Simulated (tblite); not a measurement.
# GFN2-xTB run of C4H4Al− (SMILES C#[C][AlH2-][C]#C)

Aim: a geometry optimisation of C4H4Al−. The job is set up through an ASE script.

The calculation is run with tblite 0.8.0.

7 further runs of the same task are left out: 1 that didn't finish, 6 set aside as unsound or not needed.

**1. The molecule**

C4H4Al−: 9 atoms, total charge -1, spin state singlet. SMILES: `C#[C][AlH2-][C]#C`. One bond was lengthened or shortened from a relaxed shape. The run starts from this shape.

Bond lengths: C1–C2 1.211 Å, C2–Al3 2.010 Å, Al3–C4 2.010 Å, C4–C5 1.696 Å, C1–H6 1.061 Å, Al3–H7 1.616 Å, Al3–H8 1.617 Å, C5–H9 1.061 Å. Angles: C1–C2–Al3 179.6°, C2–Al3–C4 109.0°, Al3–C4–C5 179.2°, C2–C1–H6 179.8°, C2–Al3–H7 109.8°, C2–Al3–H8 109.8°, C4–Al3–H7 109.7°, C4–Al3–H8 109.6°, C4–C5–H9 179.8°, H7–Al3–H8 108.8°.

**2. A geometry optimisation at GFN2-xTB**

File run.py:

```python
import json
import numpy as np
from ase import Atoms
from ase.units import Bohr
from tblite.ase import TBLite
from ase.units import kJ, mol as mol_
from ase.units import Debye
from ase.optimize import BFGSLineSearch

mol = Atoms(["C", "C", "Al", "C", "C", "H", "H", "H", "H"], positions=Bohr * np.array([
    [4.376039, -0.239069, 2.826142],
    [2.889920, -0.394046, 1.091922],
    [0.404042, -0.636762, -1.769880],
    [-2.985900, 0.589179, -0.573173],
    [-5.865277, 1.591928, 0.414523],
    [5.674337, -0.097604, 4.348524],
    [1.351589, 1.075821, -4.114444],
    [0.173741, -3.537889, -2.699663],
    [-7.663900, 2.221452, 1.040438],
]))
start = mol.get_positions()

mol.calc = TBLite(method="GFN2-xTB", charge=-1, multiplicity=1, verbosity=0)
opt = BFGSLineSearch(mol, trajectory="opt.traj", logfile="-")
done = opt.run(fmax=0.01, steps=500)
print("converged:", done, "after", opt.nsteps, "steps")
print(f"E: {mol.get_potential_energy() / (kJ / mol_):.6f} kJ/mol")
print(f"Dipole: {np.linalg.norm(mol.get_dipole_moment()) / Debye:.4f} D")
print("Charges:", np.round(mol.get_charges(), 4))
print("Final positions (angstrom):")
for a in mol:
    print(f"{a.symbol:<2} {a.x:12.6f} {a.y:12.6f} {a.z:12.6f}")
print(f"largest displacement {np.linalg.norm(mol.positions - start, axis=1).max():.4f} angstrom")
json.dump(dict(energy=mol.get_potential_energy(), forces=mol.get_forces().tolist(), dipole=mol.get_dipole_moment().tolist(), charges=mol.get_charges().tolist(),
               symbols=mol.get_chemical_symbols(), start=start.tolist(), final=mol.positions.tolist(), success=bool(done)), open("results.json", "w"))
```

Command:

```sh
python run.py
```

What it wrote:

```text
Step[ FC]     Time          Energy          fmax
BFGSLineSearch:    0[  0] hh:mm:ss     -314.682271      12.1027
BFGSLineSearch:    1[  1] hh:mm:ss     -318.680631       5.7767
BFGSLineSearch:    2[  3] hh:mm:ss     -319.204351       3.2612
BFGSLineSearch:    3[  5] hh:mm:ss     -319.443896       1.1781
BFGSLineSearch:    4[  7] hh:mm:ss     -319.464112       1.6135
BFGSLineSearch:    5[  9] hh:mm:ss     -319.546456       0.6215
BFGSLineSearch:    6[ 10] hh:mm:ss     -319.613827       0.5532
BFGSLineSearch:    7[ 11] hh:mm:ss     -319.631994       0.4199
BFGSLineSearch:    8[ 13] hh:mm:ss     -319.636879       0.2465
BFGSLineSearch:    9[ 14] hh:mm:ss     -319.640349       0.0628
BFGSLineSearch:   10[ 15] hh:mm:ss     -319.640634       0.0503
BFGSLineSearch:   11[ 16] hh:mm:ss     -319.640734       0.0175
BFGSLineSearch:   12[ 18] hh:mm:ss     -319.640784       0.0219
BFGSLineSearch:   13[ 20] hh:mm:ss     -319.640862       0.0234
BFGSLineSearch:   14[ 22] hh:mm:ss     -319.640890       0.0325
BFGSLineSearch:   15[ 24] hh:mm:ss     -319.640915       0.0112
BFGSLineSearch:   16[ 26] hh:mm:ss     -319.640940       0.0259
BFGSLineSearch:   17[ 27] hh:mm:ss     -319.640952       0.0035
converged: True after 17 steps
E: -30840.663675 kJ/mol
Dipole: 3.4449 D
Charges: [-0.1338 -0.1635  0.2375 -0.1635 -0.1337 -0.0216 -0.3    -0.2999 -0.0216]
Final positions (angstrom):
C      2.273106    -0.116791     1.489384
C      1.435708    -0.172492     0.615843
Al     0.096082    -0.291544    -0.877534
C     -1.696276     0.354220    -0.236333
C     -2.792583     0.733384     0.112761
H      3.001941    -0.065255     2.259525
H      0.588673     0.620448    -2.118410
H     -0.026653    -1.825893    -1.371573
H     -3.750711     1.067148     0.424999
largest displacement 0.3471 angstrom
```

Wall time 0.85 s (1 thread of Arm Neoverse V1, shared host).

Step by step:

| step | energy from the first frame kept (eV) | largest force (eV/Å) |
| --- | --- | --- |
| 0 | 0.0000 | 12.1027 |
| 1 | -3.9984 | 5.7767 |
| 2 | -4.5221 | 3.2612 |
| 3 | -4.7616 | 1.1781 |
| 4 | -4.7818 | 1.6135 |
| 5 | -4.8642 | 0.6215 |
| 6 | -4.9316 | 0.5532 |
| 7 | -4.9497 | 0.4199 |
| 8 | -4.9546 | 0.2465 |
| 9 | -4.9581 | 0.0628 |
| 10 | -4.9584 | 0.0503 |
| 11 | -4.9585 | 0.0175 |
| 12 | -4.9585 | 0.0219 |
| 13 | -4.9586 | 0.0234 |
| 14 | -4.9586 | 0.0325 |
| 15 | -4.9586 | 0.0112 |
| 16 | -4.9587 | 0.0259 |
| 17 | -4.9587 | 0.0035 |

After the run. Bond lengths: C1–C2 1.211 Å, C2–Al3 2.010 Å, Al3–C4 2.010 Å, C4–C5 1.211 Å, C1–H6 1.062 Å, Al3–H7 1.617 Å, Al3–H8 1.617 Å, C5–H9 1.062 Å. Angles: C1–C2–Al3 178.0°, C2–Al3–C4 109.8°, Al3–C4–C5 178.0°, C2–C1–H6 179.6°, C2–Al3–H7 109.5°, C2–Al3–H8 109.5°, C4–Al3–H7 109.6°, C4–Al3–H8 109.6°, C4–C5–H9 179.6°, H7–Al3–H8 108.9°.

**3. Results**

Level: GFN2-xTB.

| quantity | value |
| --- | --- |
| total energy at the end | -11.74659 Eh |

At the final geometry: Bond lengths: C1–C2 1.211 Å, C2–Al3 2.010 Å, Al3–C4 2.010 Å, C4–C5 1.211 Å, C1–H6 1.062 Å, Al3–H7 1.617 Å, Al3–H8 1.617 Å, C5–H9 1.062 Å. Angles: C1–C2–Al3 178.0°, C2–Al3–C4 109.8°, Al3–C4–C5 178.0°, C2–C1–H6 179.6°, C2–Al3–H7 109.5°, C2–Al3–H8 109.5°, C4–Al3–H7 109.6°, C4–Al3–H8 109.6°, C4–C5–H9 179.6°, H7–Al3–H8 108.9°. The optimisation took 17 steps and changed the energy by -4.959 eV.
